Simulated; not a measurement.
# K3Pt: from a guess to a relaxed structure, part 2 of 2

Aim: relax a trial structure of K3Pt and see where it ends.

DFT PBE, scalar-relativistic, plane waves, PAW.

## Step 4: Final relaxation

The end of the coarse run is made exact in the group found at a tolerance of 0.06 Å and reduced to its primitive cell.

input.yaml reads:

```yaml
crystal:
  lattice:
    - [5.200420205, 0.0, 0.0]
    - [0.0, 5.200420205, 0.0]
    - [0.0, 0.0, 5.200420205]
  atoms:
    - { symbol: K, position: [0.0, 0.5, 0.5] }
    - { symbol: K, position: [0.5, 0.0, 0.5] }
    - { symbol: K, position: [0.5, 0.5, 0.0] }
    - { symbol: Pt, position: [0.0, 0.0, 0.0] }
basis:
  ecutwfc: 420
kpoints:
  mp_grid: { grid: [10, 10, 10] }
hamiltonian:
  xc: pbe
scf:
  occupations: { method: gaussian, width: 0.1 }
output:
  forces: true
  stress: true
  eigenvalues: true
relax:
  adjacent_minimum: "off"
  f_tol: 0.01
  max_steps: 80
  cell: { stress_tol: 0.05 }
```

The run is started by

```bash
> dft run input.yaml --threads 1 --pin off --max-ram 2048MiB --backend cpu --events-out ev --progress --plain --runs-dir out
```

What it wrote (excerpt; [...] marks lines left out):

```text
Warning: RAYON_NUM_THREADS=1 ignored (pool sized by the plan → 1); use --threads N
[...]
Pseudopotentials: kind: paw
Pseudopotential: K, paw, valence charge 9, recommended cutoff 420 eV (normal), K.paw
Pseudopotential: Pt, paw, valence charge 18, recommended cutoff 420 eV (normal), Pt.paw
Functional definition: PBE
[...]
Crystal: 4 atoms, lattice volume = 140.642 Å³
Basis set: ecut = 420 eV, 2777 PW (Γ), exchange–correlation on 72×72×72 points (8 copies of the dense FFT grid, shifted against one another)
Bands: 27, of which v1, the nominal top of the filled ones, is band 23 counted from 1 (22 counted from 0)
Symmetry: 48 space group operations
Space group: Pm-3m (ITA 221), of the structure as read, at distance tolerance 5.2e-5 Å
k-points: 56 of 1000
[...]
SCF iter   1: F=—  HF=-17135.618593 eV  |F-HF|=—  |Δ(HF+E_count)|=         —  Δρ=1.82e-3  dr2=7.77e-3  ethr=1.77e-3  ⟨swp⟩=6.1  Hψ=6430  notcnv=0
[...]
--- Stress (GPa, compression-positive) ---
        0.001782       0.000000       0.000000
        0.000000       0.001782       0.000000
        0.000000       0.000000       0.001782
  P = ⅓ Tr σ = 0.0018 GPa (0.018 kbar)
--- Band table (eV; the first three rows and the last of 56) ---
[... band rows left out ...]
[...]
--- Relaxed structure (3 steps of the walk, 3 accepted, 1 SCFs on fresh bases) ---
  F+E_penalty+E_count = -17135.62021188 eV   max|allowed force component| = 5.243e-30 eV/Å   (the final SCF, on the basis selected at the relaxed cell)
  cell:  # Å, volume = 142.7373 Å³
    - [5.226116899770851, 7.222237291452133e-35, 1.2839532962581574e-34]
    - [-2.4876595115001794e-34, 5.226116899770851, 0.0]
    - [-1.2839532962581574e-34, 0.0, 5.226116899770851]
  atoms:
    - { symbol: K, position: [9.644302515453505e-37, 0.5, 0.5] }
    - { symbol: K, position: [0.5, -8.257934031267401e-37, 0.5] }
    - { symbol: K, position: [0.5, 0.5, -1.8083067205309247e-37] }
    - { symbol: Pt, position: [-5.207923355174284e-36, 1.5370607130420518e-36, 2.0494142831636037e-37] }
```

Wall time 50 s (1 thread of Arm Neoverse V1, shared host); peak memory 0.46 GiB.

The steps of the relaxation:

| step | energy from step 1 (eV/cell) | largest force component (eV/Å) | pressure (GPa) | volume (Å³) |
| --- | --- | --- | --- | --- |
| 1 | 0.0000 | 0.0000 | 0.18 | 140.64 |
| 2 | -0.0006 | 0.0000 | 0.12 | 141.34 |
| 3 | -0.0011 | 0.0000 | 0.00 | 142.74 |
| 4 | -0.0012 | 0.0000 | 0.00 | 142.74 |

Step 1 is the start. Step 4 repeats the geometry before it on a plane-wave basis chosen anew for that cell, so its energy need not be comparable with the rows above.

|  | before | after | change |
| --- | --- | --- | --- |
| a (Å) | 5.200 | 5.226 | +0.5 % |
| b (Å) | 5.200 | 5.226 | +0.5 % |
| c (Å) | 5.200 | 5.226 | +0.5 % |
| volume (Å³/atom) | 35.16 | 35.68 | +1.5 % |
| shortest distance (Å) | 3.677 | 3.695 | +0.5 % |
| space group (0.01 Å) | Pm-3m | Pm-3m | same |

Forces and stress were held to the start's 48 operations: a distortion of lower symmetry was not tested.

## Step 5: Changing settings: hubbard.sites [{species: Pt, l: d, u_eff: 1.0}], hubbard.double_counting fll, f_tol 0.05, max_displacement 0.05

Changes to input.yaml since step 4:

```diff
@@ -16,2 +16,3 @@
   xc: pbe
+  hubbard: { sites: [{ species: Pt, l: d, u_eff: 1.0 }], double_counting: fll }
 scf:
@@ -20,8 +21,9 @@
   forces: true
+  eigenvalues: true
   stress: true
-  eigenvalues: true
 relax:
   adjacent_minimum: "off"
-  f_tol: 0.01
+  f_tol: 0.05
   max_steps: 80
   cell: { stress_tol: 0.05 }
+  max_displacement: 0.05
```

The run is started by

```bash
> dft run input.yaml --threads 1 --pin off --max-ram 2048MiB --backend cpu --events-out ev --progress --plain --runs-dir out
```

What it wrote (excerpt; [...] marks lines left out):

```text
Warning: RAYON_NUM_THREADS=1 ignored (pool sized by the plan → 1); use --threads N
K: projections on atomic orbitals take those of the free atom [Ne] 3s2 3p6 4s1, of charge +0.00 (hamiltonian.pseudopotentials.projection_atoms); the dataset's partial waves leave at most 2.3e-7 of an orbital's norm unspanned inside its sphere
Pt: projections on atomic orbitals take those of the free atom [Kr 4d10 4f14] 5s2 5p6 5d9 6s1, of charge +0.00 (hamiltonian.pseudopotentials.projection_atoms); the dataset's partial waves leave at most 9.1e-5 of an orbital's norm unspanned inside its sphere
[...]
[... 4 set-up lines as earlier in the session ...]
[...]
Crystal: 4 atoms, lattice volume = 140.642 Å³
[...]
        0.000000      -0.000000       0.000595
  P = ⅓ Tr σ = 0.0006 GPa (0.006 kbar)
--- Band table (eV; the first three rows and the last of 56) ---
[... band rows left out ...]
[...]
Occupation matrices written to <dir>
--- Relaxed structure (3 steps of the walk, 3 accepted, 1 SCFs on fresh bases) ---
  F+E_penalty+E_count = -17135.44596548 eV   max|allowed force component| = 1.749e-29 eV/Å   (the final SCF, on the basis selected at the relaxed cell)
  cell:  # Å, volume = 142.1638 Å³
    - [5.2191091403205325, -1.9018558200823954e-33, -5.4568015090971685e-34]
    - [-1.9098805281840088e-33, 5.2191091403205325, 8.024708101613484e-36]
    - [4.333342374871281e-34, 8.024708101613484e-36, 5.2191091403205325]
  atoms:
    - { symbol: K, position: [-2.845069239666162e-36, 0.49999999999999994, 0.49999999999999994] }
    - { symbol: K, position: [0.49999999999999994, -1.9439297249257767e-37, 0.49999999999999994] }
    - { symbol: K, position: [0.49999999999999994, 0.49999999999999994, -2.230244954773188e-37] }
    - { symbol: Pt, position: [4.822151248723759e-38, 1.9137912799475963e-37, 1.1452609229823416e-37] }
```

It took 62 s on 1 thread of Arm Neoverse V1, shared host; peak memory 0.57 GiB.

```tsv
run	ending	energy change	pressure (GPa)	gap (eV)	force (eV/Å)	cycles	time
step 4	converged	0	0.0	0.00	0.00	-	50 s
variant	converged	+43.6 meV/atom (U changed: no physical gain or loss)	0.0	0.00	0.00	-	62 s
```

Changing the Hubbard U, convergence setting and walk settings moves the energy by +43.6 meV/atom, and the final volume goes from 142.74 to 142.16 Å³. The U term adds an energy of its own, so the shift says nothing about which run is better.

## Step 6: Results

What follows sums up all 2 parts. Changes of volume or cell count from the first structure of part 1.

| quantity | value |
| --- | --- |
| symmetry at the end (tolerance 0.05 Å) | space group Pm-3m (No. 221) |
| conventional cell | a = 5.226 Å, b = 5.226 Å, c = 5.226 Å, α = 90.00°, β = 90.00°, γ = 90.00° |
| volume | 35.68 Å³/atom |
| energy over the elements | +0.19 eV/atom |
| gap on the mesh | none (metal) |

The space group Pm-3m (No. 221) is kept, and the volume per atom grows by 12.8 % from the first guess. The formation energy is positive, so the separate elements lie lower. No finished test with a distortion of lower symmetry is shown, so the end may be a saddle point. The runs treat Pt without spin-orbit coupling.
